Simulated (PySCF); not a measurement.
# ZnH: the SCF solver's settings

The same problem is solved with other solver options, one edit a run.

The runs use PySCF 2.14.0; each script names its method and basis.

2 further runs of the same task are left out: 2 that didn't finish.

**1. The system as given**

ZnH: 2 atoms, charge 0, spin multiplicity 2.

Bond lengths: Zn1–H2 1.510 Å.

**2. The run that the others are compared with**

The input, input.py:

```python
from pyscf import gto, scf, mcscf

mol = gto.M(
    atom='Zn 0 0 0; H 0 0 1.51',
    basis='pcseg-1',
    charge=0,
    spin=1,
    verbose=4,
)
mf = scf.ROHF(mol)
mf.kernel()
mc = mcscf.CASCI(mf, 8, 9)
mc.kernel()
mc.analyze()
mf.dip_moment()
print('orbital energies (hartree):', mf.mo_energy[..., max(0, mol.nelec[1]-3):mol.nelec[0]+3].round(4))
```

The run is started by

```bash
$ python input.py
```

Its log is not repeated here.

Base result: E(SCF) = -1778.089906 Eh, 9 cycles, E(CAS) − E(SCF) = -0.00901 Eh, μ = 1.61 D (of the SCF density).

The bond length is a typed value, not an optimised one.

**3. Point-group symmetry on**

Variant 1 changes point-group symmetry: off → on.

input.py: that of step 2 with these lines changed.

```diff
@@ -7,2 +7,3 @@
     spin=1,
+    symmetry=True,
     verbose=4,
```

The run is started by

```bash
$ python input.py
```

Output:

```text
PySCF version 2.14.0

[INPUT] verbose = 4
[INPUT] num. atoms = 2
[INPUT] num. electrons = 31
[INPUT] charge = 0
[INPUT] spin (= nelec alpha-beta = 2S) = 1
[INPUT] symmetry True subgroup None
[INPUT] Mole.unit = angstrom
[INPUT] Symbol           X                Y                Z      unit          X                Y                Z       unit  Magmom
[INPUT]  1 Zn     0.000000000000   0.000000000000   0.000000000000 AA    0.000000000000   0.000000000000   0.000000000000 Bohr   0.0
[INPUT]  2 H      0.000000000000   0.000000000000   1.510000000000 AA    0.000000000000   0.000000000000   2.853486448093 Bohr   0.0

nuclear repulsion = 10.5134545215894
point group symmetry = Coov
symmetry origin: [0.         0.         0.09204795]
symmetry axis x: [1. 0. 0.]
symmetry axis y: [0. 1. 0.]
symmetry axis z: [0. 0. 1.]
num. orbitals of irrep A1 = 14
num. orbitals of irrep E1x = 7
num. orbitals of irrep E1y = 7
num. orbitals of irrep E2x = 3
num. orbitals of irrep E2y = 3
num. orbitals of irrep E3x = 1
num. orbitals of irrep E3y = 1
number of shells = 6
number of NR pGTOs = 88
number of NR cGTOs = 36
basis = pcseg-1
ecp = {}

******** <class 'pyscf.scf.hf_symm.SymAdaptedROHF'> ********
method = SymAdaptedROHF
initial guess = minao
damping factor = 0
level_shift factor = 0
DIIS = <class 'pyscf.scf.diis.CDIIS'>
diis_start_cycle = 1
diis_space = 8
diis_damp = 0
SCF conv_tol = 1e-09
SCF conv_tol_grad = None
SCF max_cycles = 50
direct_scf = True
direct_scf_tol = 1e-13
num. doubly occ = 15  num. singly occ = 1
Freeze 0 electrons in irreps []
    31 free electrons in irreps A1 E1x E1y E2x E2y E3x E3y
Set gradient conv threshold to 3.16228e-05
init E= -1777.62353067458
HOMO (A1) = -0.0769948353974481  LUMO (E1y) = 0.243912981407211
cycle= 1 E= -1778.07077226228  delta_E= -0.447  |g|= 0.189  |ddm|=  1.5
HOMO (A1) = -0.12451802277469  LUMO (E1y) = 0.210994755379638
cycle= 2 E= -1778.08275275663  delta_E= -0.012  |g|= 0.13  |ddm|= 0.445
HOMO (A1) = -0.111117684345531  LUMO (E1y) = 0.226031845886551
cycle= 3 E= -1778.08739491476  delta_E= -0.00464  |g|= 0.0262  |ddm|= 0.0953
HOMO (A1) = -0.102791560017264  LUMO (E1y) = 0.231366208340932
cycle= 4 E= -1778.08968416222  delta_E= -0.00229  |g|= 0.00807  |ddm|= 0.147
HOMO (A1) = -0.102596260552581  LUMO (E1y) = 0.23158532210322
cycle= 5 E= -1778.08990368808  delta_E= -0.00022  |g|= 0.0014  |ddm|= 0.0534
HOMO (A1) = -0.102318544650816  LUMO (E1y) = 0.231916972307463
cycle= 6 E= -1778.08990595666  delta_E= -2.27e-06  |g|= 0.000266  |ddm|= 0.00667
HOMO (A1) = -0.102210141180318  LUMO (E1y) = 0.231969541536599
cycle= 7 E= -1778.08990599738  delta_E= -4.07e-08  |g|= 5.99e-05  |ddm|= 0.000649
HOMO (A1) = -0.102198048693181  LUMO (E1y) = 0.231978545338996
cycle= 8 E= -1778.08990600046  delta_E= -3.08e-09  |g|= 2.04e-05  |ddm|= 0.000316
HOMO (A1) = -0.102203682241932  LUMO (E1y) = 0.231975652938834
cycle= 9 E= -1778.08990600099  delta_E= -5.31e-10  |g|= 2.5e-06  |ddm|= 7.96e-05
HOMO (A1) = -0.102203178562059  LUMO (E1y) = 0.231975414423639
Extra cycle  E= -1778.089906001  delta_E= -5.23e-12  |g|= 7.92e-07  |ddm|= 6.2e-06
converged SCF energy = -1778.089906001
Symmetries of active orbitals: A1 E1x E1y A1 A1 E1x E1y A1
Active space CI wfn symmetry = A1

******** <class 'pyscf.mcscf.casci_symm.SymAdaptedCASCI'> ********
CAS (5e+4e, 8o), ncore = 11, nvir = 17
natorb = False
canonicalization = True
sorting_mo_energy = False
******** <class 'pyscf.fci.direct_spin1_symm.FCISolver'> ********
max. cycles = 200
conv_tol = 1e-08
davidson only = False
linear dependence = 1e-12
level shift = 0.001
max iter space = 12
nroots = 1
pspace_size = 400
spin = None
Input CI wfn symmetry = A1
Density matrix diagonal elements [1.99908005 1.99902249 1.99902249 1.98449046 0.99632564 0.00997429
 0.00997429 0.00211028]
CASCI converged
CASCI E = -1778.09891578435  E(CI) = -29.7383904168535  S^2 = 0.7500000
Natural occ [1.99939822 1.99902252 1.99902252 1.98531091 0.99521969 0.00997427
 0.00997427 0.00207761]
Natural orbital (expansion on meta-Lowdin AOs) in CAS space
               #1        #2        #3        #4        #5
0 Zn 1s         -0.00007   0.00000   0.00000  -0.00044  -0.00038
0 Zn 2s          0.00040   0.00000   0.00000   0.00190   0.00126
0 Zn 3s         -0.00139   0.00000   0.00000  -0.00760  -0.00534
0 Zn 4s          0.07807   0.00000  -0.00000   0.59623   0.75863
0 Zn 5s         -0.00892  -0.00000  -0.00000  -0.03956   0.12595
0 Zn 2px         0.00000   0.00004   0.00000   0.00000   0.00000
0 Zn 2py         0.00000   0.00000   0.00004   0.00000   0.00000
0 Zn 2pz         0.00017   0.00000   0.00000   0.00035  -0.00058
0 Zn 3px         0.00000   0.00199   0.00000   0.00000   0.00000
0 Zn 3py         0.00000   0.00000   0.00199   0.00000   0.00000
0 Zn 3pz        -0.00020   0.00000   0.00000  -0.00373   0.00385
0 Zn 4px        -0.00000  -0.00127   0.00000  -0.00000   0.00000
0 Zn 4py         0.00000   0.00000  -0.00127   0.00000   0.00000
0 Zn 4pz         0.02427  -0.00000  -0.00000   0.10703  -0.29641
0 Zn 3dxy        0.00000  -0.00000  -0.00000   0.00000   0.00000
0 Zn 3dyz        0.00000   0.00000   0.99997  -0.00000  -0.00000
0 Zn 3dz^2       0.95821   0.00000   0.00000  -0.26533   0.09225
0 Zn 3dxz        0.00000   0.99997   0.00000  -0.00000   0.00000
0 Zn 3dx2-y2    -0.00000  -0.00000   0.00000   0.00000   0.00000
0 Zn 4dxy        0.00000   0.00000  -0.00000   0.00000  -0.00000
0 Zn 4dyz        0.00000   0.00000   0.00719   0.00000  -0.00000
0 Zn 4dz^2       0.00875  -0.00000  -0.00000  -0.00568   0.07827
0 Zn 4dxz       -0.00000   0.00719   0.00000  -0.00000   0.00000
0 Zn 4dx2-y2    -0.00000  -0.00000   0.00000   0.00000   0.00000
0 Zn 4f-3       -0.00000   0.00000   0.00000  -0.00000   0.00000
0 Zn 4f-2        0.00000   0.00000  -0.00000   0.00000  -0.00000
0 Zn 4f-1        0.00000  -0.00000  -0.00102   0.00000   0.00000
0 Zn 4f+0       -0.00043   0.00000  -0.00000   0.00081   0.00316
0 Zn 4f+1        0.00000  -0.00102  -0.00000  -0.00000   0.00000
0 Zn 4f+2       -0.00000   0.00000  -0.00000   0.00000  -0.00000
0 Zn 4f+3       -0.00000  -0.00000  -0.00000  -0.00000   0.00000
1 H 1s           0.27327  -0.00000   0.00000   0.74603  -0.50498
1 H 2s           0.00472   0.00000   0.00000   0.05381  -0.21864
1 H 2px          0.00000   0.00224   0.00000   0.00000  -0.00000
1 H 2py         -0.00000  -0.00000   0.00224   0.00000  -0.00000
1 H 2pz         -0.01700   0.00000   0.00000  -0.03902   0.05705
               #6        #7        #8
0 Zn 1s          0.00000   0.00000  -0.00062
0 Zn 2s          0.00000   0.00000   0.00233
0 Zn 3s          0.00000   0.00000  -0.00880
0 Zn 4s          0.00000  -0.00000   0.04165
0 Zn 5s          0.00000   0.00000  -0.97975
0 Zn 2px         0.00100   0.00000   0.00000
0 Zn 2py         0.00000   0.00100   0.00000
0 Zn 2pz         0.00000   0.00000  -0.00013
0 Zn 3px        -0.00566   0.00000   0.00000
0 Zn 3py         0.00000  -0.00566   0.00000
0 Zn 3pz         0.00000   0.00000   0.00060
0 Zn 4px         0.99692  -0.00000   0.00000
0 Zn 4py        -0.00000   0.99692  -0.00000
0 Zn 4pz        -0.00000   0.00000  -0.10075
0 Zn 3dxy       -0.00000  -0.00000   0.00000
0 Zn 3dyz        0.00000   0.00114  -0.00000
0 Zn 3dz^2       0.00000   0.00000   0.00679
0 Zn 3dxz        0.00114   0.00000   0.00000
0 Zn 3dx2-y2    -0.00000   0.00000  -0.00000
0 Zn 4dxy        0.00000   0.00000  -0.00000
0 Zn 4dyz        0.00000  -0.00554  -0.00000
0 Zn 4dz^2       0.00000  -0.00000   0.03256
0 Zn 4dxz       -0.00554   0.00000  -0.00000
0 Zn 4dx2-y2    -0.00000  -0.00000   0.00000
0 Zn 4f-3        0.00000  -0.00000  -0.00000
0 Zn 4f-2        0.00000   0.00000   0.00000
0 Zn 4f-1       -0.00000  -0.00035   0.00000
0 Zn 4f+0       -0.00000  -0.00000   0.00157
0 Zn 4f+1       -0.00035  -0.00000   0.00000
0 Zn 4f+2       -0.00000   0.00000  -0.00000
0 Zn 4f+3       -0.00000   0.00000   0.00000
1 H 1s          -0.00000   0.00000  -0.06083
1 H 2s          -0.00000  -0.00000  -0.14241
1 H 2px          0.07805   0.00000  -0.00000
1 H 2py         -0.00000   0.07805  -0.00000
1 H 2pz         -0.00000  -0.00000  -0.05514
<mo_coeff-mcscf|mo_coeff-hf>  1      1        1.00000000
<mo_coeff-mcscf|mo_coeff-hf>  2      2        0.99999999
<mo_coeff-mcscf|mo_coeff-hf>  3      3        1.00000000
<mo_coeff-mcscf|mo_coeff-hf>  4      4        1.00000000
<mo_coeff-mcscf|mo_coeff-hf>  5      5        0.99999999
<mo_coeff-mcscf|mo_coeff-hf>  6      6        0.99999948
<mo_coeff-mcscf|mo_coeff-hf>  7      7        1.00000000
<mo_coeff-mcscf|mo_coeff-hf>  8      8        1.00000000
<mo_coeff-mcscf|mo_coeff-hf>  9      9        0.99999948
<mo_coeff-mcscf|mo_coeff-hf>  10     10       1.00000000
<mo_coeff-mcscf|mo_coeff-hf>  11     11       1.00000000
<mo_coeff-mcscf|mo_coeff-hf>  12     12       1.00000000
<mo_coeff-mcscf|mo_coeff-hf>  13     13       1.00000000
<mo_coeff-mcscf|mo_coeff-hf>  14     14       1.00000000
<mo_coeff-mcscf|mo_coeff-hf>  15     15       1.00000000
<mo_coeff-mcscf|mo_coeff-hf>  16     16       1.00000000
<mo_coeff-mcscf|mo_coeff-hf>  17     17       1.00000000
<mo_coeff-mcscf|mo_coeff-hf>  18     18       1.00000000
<mo_coeff-mcscf|mo_coeff-hf>  19     19       1.00000000
<mo_coeff-mcscf|mo_coeff-hf>  20     20       0.99997207
<mo_coeff-mcscf|mo_coeff-hf>  21     21       0.99995649
<mo_coeff-mcscf|mo_coeff-hf>  22     22       0.99999800
<mo_coeff-mcscf|mo_coeff-hf>  23     23       0.99999800
<mo_coeff-mcscf|mo_coeff-hf>  24     24       1.00000000
<mo_coeff-mcscf|mo_coeff-hf>  25     25       1.00000000
<mo_coeff-mcscf|mo_coeff-hf>  26     26       0.99997864
<mo_coeff-mcscf|mo_coeff-hf>  27     27       0.99999799
<mo_coeff-mcscf|mo_coeff-hf>  28     28       0.99999799
<mo_coeff-mcscf|mo_coeff-hf>  29     29       0.99999733
<mo_coeff-mcscf|mo_coeff-hf>  30     30       1.00000000
<mo_coeff-mcscf|mo_coeff-hf>  31     31       1.00000000
<mo_coeff-mcscf|mo_coeff-hf>  32     32       1.00000000
<mo_coeff-mcscf|mo_coeff-hf>  33     33       1.00000000
<mo_coeff-mcscf|mo_coeff-hf>  34     34       0.99999999
<mo_coeff-mcscf|mo_coeff-hf>  35     35       0.99999999
<mo_coeff-mcscf|mo_coeff-hf>  36     36       0.99999990
** Largest CI components **
  [alpha occ-orbitals] [beta occ-orbitals]            CI coefficient
  [0 1 2 3 4]          [0 1 2 3]                      -0.993217372570
 ** Mulliken pop on meta-lowdin orthogonal AOs  **
 ** Mulliken pop  **
pop of  0 Zn 1s           2.00000
pop of  0 Zn 2s           1.99999
pop of  0 Zn 3s           1.99981
pop of  0 Zn 4s           1.29092
pop of  0 Zn 5s           0.02120
pop of  0 Zn 2px          2.00000
pop of  0 Zn 2py          2.00000
pop of  0 Zn 2pz          2.00000
pop of  0 Zn 3px          1.99994
pop of  0 Zn 3py          1.99994
pop of  0 Zn 3pz          1.99998
pop of  0 Zn 4px          0.00998
pop of  0 Zn 4py          0.00998
pop of  0 Zn 4pz          0.11139
pop of  0 Zn 3dxy         1.99995
pop of  0 Zn 3dyz         1.99890
pop of  0 Zn 3dz^2        1.98403
pop of  0 Zn 3dxz         1.99890
pop of  0 Zn 3dx2-y2      1.99995
pop of  0 Zn 4dxy         0.00005
pop of  0 Zn 4dyz         0.00010
pop of  0 Zn 4dz^2        0.00632
pop of  0 Zn 4dxz         0.00010
pop of  0 Zn 4dx2-y2      0.00005
pop of  0 Zn 4f-3         0.00000
pop of  0 Zn 4f-2         0.00000
pop of  0 Zn 4f-1         0.00000
pop of  0 Zn 4f+0         0.00001
pop of  0 Zn 4f+1         0.00000
pop of  0 Zn 4f+2         0.00000
pop of  0 Zn 4f+3         0.00000
pop of  1 H 1s            1.50810
pop of  1 H 2s            0.05341
pop of  1 H 2px           0.00007
pop of  1 H 2py           0.00007
pop of  1 H 2pz           0.00685
 ** Mulliken atomic charges  **
charge of    0Zn =      0.56851
charge of    1H =     -0.56851
Mulliken spin population analysis on meta-Lowdin AOs:
 ** Mulliken pop on meta-lowdin orthogonal AOs  **
 ** Mulliken pop  **
pop of  0 Zn 1s           0.00000
pop of  0 Zn 2s           0.00000
pop of  0 Zn 3s           0.00003
pop of  0 Zn 4s           0.56428
pop of  0 Zn 5s           0.01739
pop of  0 Zn 2px         -0.00000
pop of  0 Zn 2py         -0.00000
pop of  0 Zn 2pz          0.00000
pop of  0 Zn 3px          0.00000
pop of  0 Zn 3py          0.00000
pop of  0 Zn 3pz          0.00002
pop of  0 Zn 4px          0.00051
pop of  0 Zn 4py          0.00051
pop of  0 Zn 4pz          0.08753
pop of  0 Zn 3dxy         0.00000
pop of  0 Zn 3dyz         0.00026
pop of  0 Zn 3dz^2        0.00982
pop of  0 Zn 3dxz         0.00026
pop of  0 Zn 3dx2-y2      0.00000
pop of  0 Zn 4dxy         0.00000
pop of  0 Zn 4dyz         0.00000
pop of  0 Zn 4dz^2        0.00609
pop of  0 Zn 4dxz         0.00000
pop of  0 Zn 4dx2-y2      0.00000
pop of  0 Zn 4f-3         0.00000
pop of  0 Zn 4f-2         0.00000
pop of  0 Zn 4f-1        -0.00000
pop of  0 Zn 4f+0         0.00001
pop of  0 Zn 4f+1        -0.00000
pop of  0 Zn 4f+2         0.00000
pop of  0 Zn 4f+3        -0.00000
pop of  1 H 1s            0.26249
pop of  1 H 2s            0.04745
pop of  1 H 2px          -0.00000
pop of  1 H 2py          -0.00000
pop of  1 H 2pz           0.00336
 ** Mulliken atomic charges  **
charge of    0Zn =     29.31329
charge of    1H =      0.68671
spop of 0 Zn 1s         0.00000
spop of 0 Zn 2s         0.00000
spop of 0 Zn 3s         0.00003
spop of 0 Zn 4s         0.56428
spop of 0 Zn 5s         0.01739
spop of 0 Zn 2px       -0.00000
spop of 0 Zn 2py       -0.00000
spop of 0 Zn 2pz        0.00000
spop of 0 Zn 3px        0.00000
spop of 0 Zn 3py        0.00000
spop of 0 Zn 3pz        0.00002
spop of 0 Zn 4px        0.00051
spop of 0 Zn 4py        0.00051
spop of 0 Zn 4pz        0.08753
spop of 0 Zn 3dxy       0.00000
spop of 0 Zn 3dyz       0.00026
spop of 0 Zn 3dz^2      0.00982
spop of 0 Zn 3dxz       0.00026
spop of 0 Zn 3dx2-y2    0.00000
spop of 0 Zn 4dxy       0.00000
spop of 0 Zn 4dyz       0.00000
spop of 0 Zn 4dz^2      0.00609
spop of 0 Zn 4dxz       0.00000
spop of 0 Zn 4dx2-y2    0.00000
spop of 0 Zn 4f-3       0.00000
spop of 0 Zn 4f-2       0.00000
spop of 0 Zn 4f-1      -0.00000
spop of 0 Zn 4f+0       0.00001
spop of 0 Zn 4f+1      -0.00000
spop of 0 Zn 4f+2       0.00000
spop of 0 Zn 4f+3      -0.00000
spop of 1 H 1s          0.26249
spop of 1 H 2s          0.04745
spop of 1 H 2px        -0.00000
spop of 1 H 2py        -0.00000
spop of 1 H 2pz         0.00336
Mulliken atomic spins:
spin of  0Zn =      0.68671
spin of  1H =      0.31329
Dipole moment(X, Y, Z, Debye):  0.00000,  0.00000, -1.60677
orbital energies (hartree): [-0.7896 -0.7896 -0.4317 -0.1022  0.232   0.232   0.2439]
```

It took 0.86 s on 1 thread, shared host.

Result: E(SCF) = -1778.089906 Eh (no change), 9 cycles, E(CAS) − E(SCF) = -0.00901 Eh, μ = 1.61 D (of the SCF density).

Natural occupations of the active orbitals: 2.00, 2.00, 2.00, 1.99, 1.00, 0.01, 0.01, 0.00. All lie within 0.1 of a whole number.

(Continued in part 2 of 3.)
